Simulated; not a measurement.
# Ge3BiH2: what a guessed cell relaxes into, part 2 of 3

Where does this trial cell of Ge3BiH2 go when cell and atoms are let free?

DFT PBE, scalar-relativistic, plane waves, PAW. The steps go on from the part before.

## Step 4: Final relaxation

The end of the coarse run is made exact in the group found at a tolerance of 0.06 Å and reduced to its primitive cell.

The input, input.yaml:

```yaml
crystal:
  lattice:
    - [4.1980283567, 0.0, 0.0]
    - [0.0, 4.1980283567, 0.0]
    - [0.0, 0.0, 5.7093797879]
  atoms:
    - { symbol: Ge, position: [0.0, 0.5, 0.0] }
    - { symbol: Ge, position: [0.5, 0.0, 0.0] }
    - { symbol: Ge, position: [0.0, 0.0, 0.5] }
    - { symbol: Bi, position: [0.5, 0.5, 0.5] }
    - { symbol: H, position: [0.0, 0.0, 0.1784015409] }
    - { symbol: H, position: [0.0, 0.0, 0.8215984591] }
basis:
  ecutwfc: 420
kpoints:
  mp_grid: { grid: [10, 10, 8] }
hamiltonian:
  xc: pbe
scf:
  occupations: { method: gaussian, width: 0.1 }
output:
  forces: true
  stress: true
  eigenvalues: true
  write_density: true
  write_potential: true
  elf: true
  volumetric_format: npy
relax:
  adjacent_minimum: "off"
  f_tol: 0.01
  max_steps: 80
  cell: { stress_tol: 0.05 }
```

The run is started by

```
$ dft run input.yaml --threads 1 --pin off --max-ram 2560MiB --backend cpu --events-out ev --progress --plain --runs-dir out
```

What it wrote:

```text
Warning: RAYON_NUM_THREADS=1 ignored (pool sized by the plan → 1); use --threads N
Engine: dft, x86_64-unknown-linux-gnu
Pseudopotentials: kind: paw
Pseudopotential: Ge, paw, valence charge 14, recommended cutoff 420 eV (normal), Ge.paw
Pseudopotential: Bi, paw, valence charge 15, recommended cutoff 420 eV (normal), Bi.paw
Pseudopotential: H, paw, valence charge 1, recommended cutoff 420 eV (normal), H.paw
Functional definition: PBE
  parameter kappa = 0.804
  parameter beta = 0.06672455060314922
  exchange = pbe_x(kappa = kappa, mu = beta*pi^2/3)
  correlation = pbe_c(beta = beta)
Crystal: 6 atoms, lattice volume = 100.619 Å³
Basis set: ecut = 420 eV, 1943 PW (Γ), exchange–correlation on 60×60×80 points (8 copies of the dense FFT grid, shifted against one another)
Bands: 36, of which v1, the nominal top of the filled ones, is band 30 counted from 1 (29 counted from 0)
Symmetry: 16 space group operations
Space group: P4/mmm (ITA 123), of the structure as read, at distance tolerance 4.7e-5 Å
k-points: 105 of 800
Non-local potential: Ge, projectors of the file, l = 0: 2, l = 1: 2, l = 2: 3, l = 3: 1
Non-local potential: Bi, projectors of the file, l = 0: 2, l = 1: 2, l = 2: 2, l = 3: 2
Non-local potential: H, projectors of the file, l = 0: 2, l = 1: 1
PAW form: soft (Blöchl's): semilocal exchange-correlation on the pseudo side does not see the compensation charge
PAW one-centre angular grid: Ge, 590 points (default); XC on 64 Gauss nodes
PAW one-centre angular grid: Bi, 590 points (default); XC on 64 Gauss nodes
PAW one-centre angular grid: H, 110 points (default); XC on 64 Gauss nodes
Initial density: superposition of atomic densities (neutral atoms: chi_scale 0, normalization atom), corrected by the library's trained network
Initial wavefunctions: pseudopotential atomic-orbital guess
Functional: x = pbe(κ = 0.804, μ = 0.2195149727645171), c = pbe(β = 0.06672455060314922)
SCF iter   1: F=—  HF=-25310.162825 eV  |F-HF|=—  |Δ(HF+E_count)|=         —  Δρ=3.30e-3  dr2=2.75e-2  ethr=1.77e-3  ⟨swp⟩=6.2  Hψ=14663  notcnv=0
preconditioner: auto → Kerker (q_TF=auto, 2.496 Å⁻¹)  [metal: Δε(μ)=0.007 eV  Ē_g=20.911 eV  σ=0.100 eV  W_gap=0.04  n_scr=28 (ndim 8)  ℏωp=28.4 eV  f_vac=0.000  D(μ)=1.80/eV (n_scr^D=6)]
SCF iter   2: F=—  HF=-25310.157153 eV  |F-HF|=—  |Δ(HF+E_count)|=   5.67e-3  Δρ=1.94e-3  dr2=1.08e-2  ethr=4.66e-5  ⟨swp⟩=1.0  Hψ=4635  notcnv=0
SCF iter   3: F=—  HF=-25310.155283 eV  |F-HF|=—  |Δ(HF+E_count)|=   1.87e-3  Δρ=7.79e-4  dr2=6.02e-4  ethr=1.84e-5  ⟨swp⟩=2.0  Hψ=6715  notcnv=0
SCF iter   4: F=—  HF=-25310.154823 eV  |F-HF|=—  |Δ(HF+E_count)|=   4.59e-4  Δρ=3.73e-4  dr2=1.58e-4  ethr=1.02e-6  ⟨swp⟩=2.0  Hψ=6556  notcnv=0
SCF iter   5: F=—  HF=-25310.154820 eV  |F-HF|=—  |Δ(HF+E_count)|=   3.29e-6  Δρ=1.20e-4  dr2=1.44e-5  ethr=2.67e-7  ⟨swp⟩=2.0  Hψ=6735  notcnv=0
SCF iter   6: F=—  HF=-25310.154902 eV  |F-HF|=—  |Δ(HF+E_count)|=   8.16e-5  Δρ=4.70e-5  dr2=2.19e-6  ethr=2.44e-8  ⟨swp⟩=2.0  Hψ=6709  notcnv=0
SCF iter   7: F=—  HF=-25310.154901 eV  |F-HF|=—  |Δ(HF+E_count)|=   3.89e-7  Δρ=2.06e-5  dr2=3.46e-7  ethr=3.71e-9  ⟨swp⟩=2.0  Hψ=6718  notcnv=0
SCF iter   8: F=-25310.154901 eV  HF=-25310.154901 eV  |F-HF|=8.14e-8  |Δ(HF+E_count)|=   1.41e-7  Δρ=6.72e-6  dr2=4.26e-8  ethr=1.69e-10  ⟨swp⟩=12.9  Hψ=28501  notcnv=0
SCF 1 converged in 8 iterations: F = -25310.154901 eV  dr2 = 4.26e-8
  Residual-converged pass: ⟨swp⟩=1.0  Hψ=4203  notcnv=0  max |occ|·‖R‖ = 7.0e-9 eV (tolerance 1.0e-8 eV)  dr2=4.26e-8  dr2_onsite=8.77e-8  max |Δocc| = 3.6e-10
relax step   1: F+E_penalty+E_count = -25310.15490099 eV  Δ(F+E_penalty+E_count) = +0.000e0 eV  max|allowed force component| = 9.155e-2 eV/Å  Δτ_max = 0.0000 Å  P = +0.077 GPa  Ω = 100.619 Å³  (8 SCF iters, dr2 threshold 1.00e-7 eV, accepted)
Crystal: 6 atoms, lattice volume = 101.534 Å³
Initial density: handed on by an earlier stage of this run
Initial wavefunctions: those handed on with the density
iter 1 solved again at ethr=5.83e-6 eV; its pass at ethr=3.10e-3 eV (dr2=3.44e-3 eV) is discarded
SCF iter   1: F=—  HF=-25310.159278 eV  |F-HF|=—  |Δ(HF+E_count)|=         —  Δρ=1.49e-3  dr2=3.52e-3  ethr=5.83e-6  ⟨swp⟩=1.8  Hψ=18763  notcnv=0
preconditioner: auto → Kerker (q_TF=auto, 2.492 Å⁻¹)  [metal: Δε(μ)=0.017 eV  Ē_g=20.924 eV  σ=0.100 eV  W_gap=0.09  n_scr=28 (ndim 8)  ℏωp=28.3 eV  f_vac=0.000  D(μ)=1.62/eV (n_scr^D=6)]
SCF iter   2: F=—  HF=-25310.158810 eV  |F-HF|=—  |Δ(HF+E_count)|=   4.69e-4  Δρ=8.95e-4  dr2=1.40e-3  ethr=5.83e-6  ⟨swp⟩=1.2  Hψ=3799  notcnv=0
SCF iter   3: F=—  HF=-25310.158465 eV  |F-HF|=—  |Δ(HF+E_count)|=   3.45e-4  Δρ=1.42e-4  dr2=2.00e-5  ethr=2.38e-6  ⟨swp⟩=2.0  Hψ=4609  notcnv=0
SCF iter   4: F=—  HF=-25310.158542 eV  |F-HF|=—  |Δ(HF+E_count)|=   7.71e-5  Δρ=7.14e-5  dr2=4.46e-6  ethr=3.39e-8  ⟨swp⟩=2.0  Hψ=6884  notcnv=0
SCF iter   5: F=-25310.158542 eV  HF=-25310.158542 eV  |F-HF|=6.57e-8  |Δ(HF+E_count)|=   2.21e-7  Δρ=2.15e-5  dr2=4.59e-7  ethr=8.88e-10  ⟨swp⟩=8.3  Hψ=26882  notcnv=0
SCF 2 converged in 5 iterations: F = -25310.158542 eV  dr2 = 4.59e-7
relax step   2: F+E_penalty+E_count = -25310.15854231 eV  Δ(F+E_penalty+E_count) = -3.641e-3 eV  max|allowed force component| = 6.084e-4 eV/Å  Δτ_max = 0.0370 Å  P = -0.234 GPa  Ω = 101.534 Å³  energy of the carried Pulay correction = -3.742e-4 eV  (5 SCF iters, dr2 threshold 5.24e-7 eV, accepted)
Crystal: 6 atoms, lattice volume = 101.022 Å³
Basis set: ecut = 420 eV, 1939 PW (Γ), exchange–correlation on 60×60×80 points (8 copies of the dense FFT grid, shifted against one another)
iter 1 solved again at ethr=1.23e-7 eV; its pass at ethr=3.10e-3 eV (dr2=7.23e-5 eV) is discarded
SCF iter   1: F=—  HF=-25310.158987 eV  |F-HF|=—  |Δ(HF+E_count)|=         —  Δρ=2.08e-4  dr2=7.69e-5  ethr=1.23e-7  ⟨swp⟩=2.9  Hψ=17934  notcnv=0
preconditioner: auto → Kerker (q_TF=auto, 2.494 Å⁻¹)  [metal: Δε(μ)=0.042 eV  Ē_g=20.931 eV  σ=0.100 eV  W_gap=0.23  n_scr=28 (ndim 8)  ℏωp=28.4 eV  f_vac=0.000  D(μ)=1.63/eV (n_scr^D=6)]
SCF iter   2: F=—  HF=-25310.159056 eV  |F-HF|=—  |Δ(HF+E_count)|=   6.90e-5  Δρ=1.12e-4  dr2=2.80e-5  ethr=1.23e-7  ⟨swp⟩=1.6  Hψ=3868  notcnv=0
SCF iter   3: F=—  HF=-25310.159050 eV  |F-HF|=—  |Δ(HF+E_count)|=   6.06e-6  Δρ=1.95e-5  dr2=7.62e-7  ethr=4.75e-8  ⟨swp⟩=2.0  Hψ=4446  notcnv=0
SCF iter   4: F=-25310.159050 eV  HF=-25310.159050 eV  |F-HF|=9.30e-8  |Δ(HF+E_count)|=   2.41e-8  Δρ=7.13e-6  dr2=5.22e-8  ethr=2.33e-10  ⟨swp⟩=10.1  Hψ=27339  notcnv=0
SCF 3 converged in 4 iterations: F = -25310.159050 eV  dr2 = 5.22e-8
relax step   3: F+E_penalty+E_count = -25310.15904962 eV  Δ(F+E_penalty+E_count) = -5.073e-4 eV  max|allowed force component| = 1.068e-3 eV/Å  Δτ_max = 0.0019 Å  P = +0.049 GPa  Ω = 101.022 Å³  energy of the carried Pulay correction = -1.655e-4 eV  (4 SCF iters, dr2 threshold 1.37e-7 eV, accepted)
Crystal: 6 atoms, lattice volume = 101.103 Å³
iter 1 solved again at ethr=2.27e-9 eV; its pass at ethr=3.10e-3 eV (dr2=1.34e-6 eV) is discarded
SCF iter   1: F=—  HF=-25310.158956 eV  |F-HF|=—  |Δ(HF+E_count)|=         —  Δρ=3.20e-5  dr2=1.15e-6  ethr=2.27e-9  ⟨swp⟩=3.0  Hψ=19271  notcnv=0
preconditioner: auto → Kerker (q_TF=auto, 2.494 Å⁻¹)  [metal: Δε(μ)=0.006 eV  Ē_g=20.930 eV  σ=0.100 eV  W_gap=0.04  n_scr=28 (ndim 8)  ℏωp=28.4 eV  f_vac=0.000  D(μ)=1.64/eV (n_scr^D=6)]
SCF iter   2: F=—  HF=-25310.159036 eV  |F-HF|=—  |Δ(HF+E_count)|=   8.07e-5  Δρ=1.93e-5  dr2=4.55e-7  ethr=1.95e-9  ⟨swp⟩=2.0  Hψ=4502  notcnv=0
SCF iter   3: F=—  HF=-25310.159036 eV  |F-HF|=—  |Δ(HF+E_count)|=   4.18e-8  Δρ=5.19e-6  dr2=2.83e-8  ethr=7.71e-10  ⟨swp⟩=2.0  Hψ=5783  notcnv=0
SCF iter   4: F=-25310.159036 eV  HF=-25310.159036 eV  |F-HF|=7.17e-10  |Δ(HF+E_count)|=   1.78e-8  Δρ=1.90e-6  dr2=4.87e-9  ethr=1.99e-11  ⟨swp⟩=8.0  Hψ=23261  notcnv=0
SCF 4 converged in 4 iterations: F = -25310.159036 eV  dr2 = 4.87e-9
relax step   4: F+E_penalty+E_count = -25310.15903634 eV  Δ(F+E_penalty+E_count) = +1.328e-5 eV  max|allowed force component| = 1.786e-3 eV/Å  Δτ_max = 0.0004 Å  P = -0.002 GPa  Ω = 101.103 Å³  energy of the carried Pulay correction = -1.986e-4 eV  (4 SCF iters, dr2 threshold 1.18e-8 eV, accepted)
Initial wavefunctions: pseudopotential atomic-orbital guess (no wavefunctions were taken with the density)
iter 1 solved again at ethr=9.52e-8 eV; its pass at ethr=3.10e-3 eV (dr2=5.62e-5 eV) is discarded
SCF iter   1: F=—  HF=-25310.157868 eV  |F-HF|=—  |Δ(HF+E_count)|=         —  Δρ=4.16e-4  dr2=3.69e-6  ethr=9.52e-8  ⟨swp⟩=3.4  Hψ=24372  notcnv=0
preconditioner: auto → Kerker (q_TF=auto, 2.494 Å⁻¹)  [metal: Δε(μ)=0.005 eV  Ē_g=20.930 eV  σ=0.100 eV  W_gap=0.03  n_scr=28 (ndim 8)  ℏωp=28.4 eV  f_vac=0.000  D(μ)=1.64/eV (n_scr^D=6)]
SCF iter   2: F=—  HF=-25310.158995 eV  |F-HF|=—  |Δ(HF+E_count)|=   1.13e-3  Δρ=2.11e-4  dr2=9.49e-7  ethr=6.26e-9  ⟨swp⟩=2.3  Hψ=5545  notcnv=0
SCF iter   3: F=—  HF=-25310.159309 eV  |F-HF|=—  |Δ(HF+E_count)|=   3.14e-4  Δρ=4.91e-6  dr2=7.31e-9  ethr=1.61e-9  ⟨swp⟩=2.5  Hψ=6054  notcnv=0
SCF iter   4: F=—  HF=-25310.159309 eV  |F-HF|=—  |Δ(HF+E_count)|=   6.35e-8  Δρ=8.90e-7  dr2=7.70e-10  ethr=1.24e-11  ⟨swp⟩=2.0  Hψ=6894  notcnv=0
SCF iter   5: F=—  HF=-25310.159309 eV  |F-HF|=—  |Δ(HF+E_count)|=   1.11e-9  Δρ=4.23e-7  dr2=2.54e-10  ethr=1.31e-12  ⟨swp⟩=1.0  Hψ=3780  notcnv=0
SCF iter   6: F=-25310.159309 eV  HF=-25310.159309 eV  |F-HF|=7.28e-12  |Δ(HF+E_count)|=  3.64e-11  Δρ=8.89e-8  dr2=1.24e-11  ethr=1.00e-12  ⟨swp⟩=5.2  Hψ=18355  notcnv=0
SCF 5 converged in 6 iterations: F = -25310.159309 eV  dr2 = 1.24e-11
relax step   5: F+E_penalty+E_count = -25310.15930890 eV  Δ(F+E_penalty+E_count) = -2.726e-4 eV  max|allowed force component| = 1.736e-3 eV/Å  Δτ_max = 0.0000 Å  P = +0.000 GPa  Ω = 101.103 Å³  stress off target by 1.37e-3 GPa  SCF on the basis re-selected at this cell (its energy is not comparable with the rows above)  (6 SCF iters)
basis re-selected at this cell: Δ(F+E_penalty+E_count) = -2.726e-4 eV, ΔP = +0.002 GPa vs the last step (what re-selecting the basis moved, of the pressure what is left beyond the Pulay correction that the steps carried, after the strain that the cell walked since its last selection, with what the two solves' SCF thresholds leave and, on support functions, any second-order correction that the steps lacked; it is no measure of the basis error at this ecutwfc). This SCF's stress stands 1.37e-3 GPa from its target on what of the cell is left free (relax.cell.stress_tol is 5.00e-2 GPa) and its largest allowed force component is 1.74e-3 eV/Å (relax.f_tol is 1.00e-2 eV/Å): within both
SCF converged after 6 iterations
Free energy (F): -25310.159309 eV
Harris-Foulkes:  -25310.159309 eV  (|F-HF|=7.28e-12)
Internal energy: -25310.151121 eV  (E = F + TS)
E sigma→0 (E₀):  -25310.155215 eV
Entropy (-TS):   -0.008188 eV (-1.365 meV/atom)
Fermi energy:    9.742350 eV
--- Per-component energies (eV) ---
  E_band       = -502.341586
  E_kinetic    = 656.490924
  E_local      = -8289.143892  (includes V_loc(G=0)·N_el)
  E_nonlocal   = 1806.205025
  E_hartree    = 3442.913834
  E_xc         = -394.252790
  E_vxc        = -358.696462  (∫ρ·V_xc dr)
  E_paw        = -16711.284957  (= ΣΔE_a)
  E_vpaw       = -1203.022878  (= ΣTr[D̂ρ^β])
  E_aug_tail   = -0.002060  (compensation charges beyond the density's cutoff)
  E_ewald      = -5821.077203
  E_smearing   = -0.008188  (= −TS)
  E_closure    = -0.000000  (closes the sum)
  Σ components = -25310.159309   (vs F -25310.159309, Δ=0.00e0)
--- Forces (eV/Å), atoms counted from 1 ---
  atom   1  Ge     0.00000000     0.00000000     0.00000000
  atom   2  Ge     0.00000000    -0.00000000     0.00000000
  atom   3  Ge     0.00000000     0.00000000     0.00000000
  atom   4  Bi     0.00000000     0.00000000     0.00000000
  atom   5  H      0.00000000     0.00000000     0.00173556
  atom   6  H      0.00000000     0.00000000    -0.00173556
  max |Σ_I F_I| component: 1.22e-28 eV/Å
--- Stress (GPa, compression-positive) ---
        0.000850       0.000000       0.000000
        0.000000       0.000850       0.000000
        0.000000       0.000000      -0.001372
  P = ⅓ Tr σ = 0.0001 GPa (0.001 kbar)
--- Band table (eV; the first three rows and the last of 105) ---
  k-point 0: bands = ["-15.2368", "-15.2334", "-15.2066", "-15.2066", "-15.1826", "-15.1784", "-15.1608", "-15.1608", "-15.1168", "-15.0868", "-15.0027", "-14.9827", "-14.9800", "-14.9532", "-14.9532", "-13.0632", "-13.0581", "-13.0430", "-13.0426", "-13.0426", "-3.3474", "-0.2052", "3.1089", "3.1801", "4.8053", "6.6672", "6.6672", "9.0541", "9.2318", "9.2318", "9.5728", "11.8055", "13.8048", "14.0555", "14.0586", "14.0586"]
  k-point 1: bands = ["-15.2368", "-15.2334", "-15.2065", "-15.2065", "-15.1825", "-15.1784", "-15.1608", "-15.1608", "-15.1168", "-15.0868", "-15.0027", "-14.9828", "-14.9801", "-14.9533", "-14.9533", "-13.0631", "-13.0581", "-13.0430", "-13.0427", "-13.0427", "-3.2907", "-0.4372", "2.9306", "3.7318", "4.8109", "6.7317", "6.7317", "8.4873", "9.0712", "9.0712", "10.2207", "11.6114", "13.0830", "14.1210", "14.1210", "14.4077"]
  k-point 2: bands = ["-15.2367", "-15.2334", "-15.2063", "-15.2063", "-15.1823", "-15.1783", "-15.1607", "-15.1607", "-15.1168", "-15.0868", "-15.0027", "-14.9829", "-14.9802", "-14.9536", "-14.9536", "-13.0630", "-13.0581", "-13.0430", "-13.0430", "-13.0430", "-3.1283", "-0.9401", "2.9020", "4.6661", "4.8245", "6.9213", "6.9213", "7.9049", "8.6725", "8.6725", "10.6175", "11.2625", "12.2225", "14.3069", "14.3069", "15.2115"]
  k-point 104: bands = ["-15.2271", "-15.2271", "-15.2232", "-15.1857", "-15.1823", "-15.1546", "-15.1546", "-15.1487", "-15.1308", "-15.1308", "-14.9960", "-14.9817", "-14.9714", "-14.9546", "-14.9546", "-13.0859", "-13.0491", "-13.0491", "-13.0400", "-13.0250", "-0.6115", "0.9933", "1.9122", "1.9122", "1.9693", "4.6585", "4.6585", "5.1748", "9.7435", "10.4112", "11.5080", "11.5080", "11.7854", "15.7841", "15.7841", "15.9289"]
--- Relaxed structure (4 steps of the walk, 4 accepted, 1 SCFs on fresh bases) ---
  F+E_penalty+E_count = -25310.15930890 eV   max|allowed force component| = 1.736e-3 eV/Å   (the final SCF, on the basis selected at the relaxed cell)
  cell:  # Å, volume = 101.1034 Å³
    - [4.185516068360157, 0.0, 0.0]
    - [0.0, 4.185516068360157, 0.0]
    - [0.0, 0.0, 5.771218913192123]
  atoms:
    - { symbol: Ge, position: [-1.7741500471103794e-35, 0.5, 0.0] }
    - { symbol: Ge, position: [0.5, -1.7920707546569522e-37, 0.0] }
    - { symbol: Ge, position: [2.490978348973159e-35, -1.7920707546569505e-37, 0.49999999999999994] }
    - { symbol: Bi, position: [0.5, 0.5, 0.49999999999999994] }
    - { symbol: H, position: [-5.1970051885051514e-36, -1.6128636791912548e-36, 0.1844775754231979] }
    - { symbol: H, position: [8.960353773284744e-37, -1.6128636791912548e-36, 0.8155224245768018] }
```

It took 81 s on 1 thread of Intel Xeon at 2.60GHz (Ice Lake), shared host; peak memory 0.65 GiB.

Step by step:

| step | energy from step 1 (eV/cell) | largest force component (eV/Å) | pressure (GPa) | volume (Å³) |
| --- | --- | --- | --- | --- |
| 1 | 0.0000 | 0.0916 | 0.08 | 100.62 |
| 2 | -0.0036 | 0.0006 | -0.23 | 101.53 |
| 3 | -0.0041 | 0.0011 | 0.05 | 101.02 |
| 4 | -0.0041 | 0.0018 | 0.00 | 101.10 |
| 5 | -0.0044 | 0.0017 | 0.00 | 101.10 |

Step 1 is the start. Step 5 repeats the geometry before it on a plane-wave basis chosen anew for that cell, so its energy need not be comparable with the rows above.

|  | before | after | change |
| --- | --- | --- | --- |
| a (Å) | 4.198 | 4.186 | -0.3 % |
| b (Å) | 4.198 | 4.186 | -0.3 % |
| c (Å) | 5.709 | 5.771 | +1.1 % |
| volume (Å³/atom) | 16.77 | 16.85 | +0.5 % |
| shortest distance (Å) | 1.836 | 1.821 | -0.8 % |
| space group (0.01 Å) | P4/mmm | P4/mmm | same |

The run keeps the 16 symmetry operations of the start, so it could not have lowered the symmetry.

Density in a lattice plane of the grid's cell (edges 4.19 and 5.77 Å, at 1.000 of the third edge), which holds Ge and H.

Values in e/Å³, 12 rows by 8 columns:
```
 0.33  0.21  0.26  1.23  6.20  1.23  0.26  0.21
 1.42  0.40  0.17  0.27  0.41  0.27  0.17  0.40
 0.77  0.34  0.12  0.10  0.12  0.10  0.12  0.34
 0.60  0.35  0.14  0.07  0.06  0.07  0.14  0.35
 6.01  1.26  0.25  0.09  0.07  0.09  0.25  1.26
50.25  4.73  0.35  0.11  0.07  0.11  0.35  4.73
 6.01  1.26  0.25  0.09  0.07  0.09  0.25  1.26
 0.60  0.35  0.14  0.07  0.06  0.07  0.14  0.35
 0.77  0.34  0.12  0.10  0.12  0.10  0.12  0.34
 1.42  0.40  0.17  0.27  0.41  0.27  0.17  0.40
 0.33  0.21  0.26  1.23  6.20  1.23  0.26  0.21
 0.26  0.13  0.30  4.22 50.16  4.22  0.30  0.13
```
Columns run along the first of these edges and rows up along the second, over one cell in 8 and 12 even steps from the bottom left corner. Atoms in the plane (fractional): Ge at (0.50, 0.00), Ge at (0.00, 0.50), H at (1.00, 0.18), H at (0.00, 0.82).

ELF in the same plane.

Ten even steps from ' ' (0.01) to '@' (1.00):
```
----::::------..      ..------::::--
%%%%++----------::::::----------++%%
@@@@%%++------==========------++%%@@
@@@@@@**--::::--======--::::--**@@@@
@@@@%%++::......::::::......::++%%@@
****++==::..    ......    ..::==++**
======----::..          ..::----====
::::--------::....  ....::--------::
    ..--====--..........--====--..  
..  ..--====--::......::--====--..  
    ..--====--..........--====--..  
::::--------::....  ....::--------::
======----::..          ..::----====
****++==::..    ......    ..::==++**
@@@@%%++::......::::::......::++%%@@
@@@@@@**--::::--======--::::--**@@@@
@@@@%%++------==========------++%%@@
%%%%++----------::::::----------++%%
----::::------..      ..------::::--
......::------..  ::  ..------::....
```
Columns run along the first of these edges and rows up along the second, over one cell in 18 and 20 even steps from the bottom left corner. Atoms in the plane (fractional): Ge at (0.50, 0.00), Ge at (0.00, 0.50), H at (1.00, 0.18), H at (0.00, 0.82).

Both are smooth fields of the valence electrons: close to the nuclei they are not physical.

The highest ELF values outside the cores: 1.00 at H; 0.51 on the Ge–Bi line, 1.3 Å from Ge; 0.50 beside Ge, off the lines to its neighbours, 1.2 Å from Ge.

## Step 5: A run with other settings

input.yaml: that of step 4 with these lines changed.

```diff
@@ -15,3 +15,3 @@
 kpoints:
-  mp_grid: { grid: [10, 10, 8] }
+  mp_grid: { grid: [1, 1, 1] }
 hamiltonian:
@@ -20,10 +20,7 @@
   occupations: { method: gaussian, width: 0.1 }
+  max_iter: 100
 output:
   forces: true
+  eigenvalues: true
   stress: true
-  eigenvalues: true
-  write_density: true
-  write_potential: true
-  elf: true
-  volumetric_format: npy
 relax:
```

The run is started by

```
$ dft run input.yaml --threads 1 --pin off --max-ram 2560MiB --backend cpu --events-out ev --progress --plain --runs-dir out
```

What it wrote, cut to the lines that bear on the results:

```text
Warning: RAYON_NUM_THREADS=1 ignored (pool sized by the plan → 1); use --threads N
[...]
Pseudopotentials: kind: paw
Pseudopotential: Ge, paw, valence charge 14, recommended cutoff 420 eV (normal), Ge.paw
Pseudopotential: Bi, paw, valence charge 15, recommended cutoff 420 eV (normal), Bi.paw
Pseudopotential: H, paw, valence charge 1, recommended cutoff 420 eV (normal), H.paw
Functional definition: PBE
[...]
Crystal: 6 atoms, lattice volume = 100.619 Å³
[...]
    - [0.0, 0.0, 6.293243625056436]
  atoms:
    - { symbol: Ge, position: [-4.794218618992308e-34, 0.5, 7.97573343095822e-19] }
    - { symbol: Ge, position: [0.5, 3.649827436063367e-35, 7.97573343095822e-19] }
    - { symbol: Ge, position: [-5.075853738528863e-35, -6.276214464584369e-36, 0.5] }
    - { symbol: Bi, position: [0.5, 0.5, 0.5] }
    - { symbol: H, position: [1.1341194440461278e-34, -8.292294063573437e-36, 0.26698435831016704] }
    - { symbol: H, position: [1.1549522665690147e-34, 3.9154179221246365e-35, 0.7330156416898325] }
```

Run time: 11 s. Hardware: 1 thread of Intel Xeon at 2.60GHz (Ice Lake), shared host; peak memory 0.39 GiB.

## Step 6: A look at that input

This run ends as converged. Convergence says nothing about whether the input makes sense.

In the input, kpoints.mp_grid.grid is [1, 1, 1]. Band dispersion is ignored when only one k-point is used.

To undo it: set kpoints.mp_grid.grid to [10, 10, 8].

| run | ending | energy change | pressure (GPa) | gap (eV) | force (eV/Å) | cycles | time |
| --- | --- | --- | --- | --- | --- | --- | --- |
| step 4 | converged | 0 | 0.0 | 0.00 | 0.00 | - | 81 s |
| altered | converged | +576.1 meV/atom | 0.0 | 0.00 | 0.00 | - | 11 s |

Changing the k-point mesh moves the energy by +576.1 meV/atom, and the final volume goes from 101.10 to 131.43 Å³. Sampling errors of the energy have no fixed sign.

(Continued in part 3 of 3.)
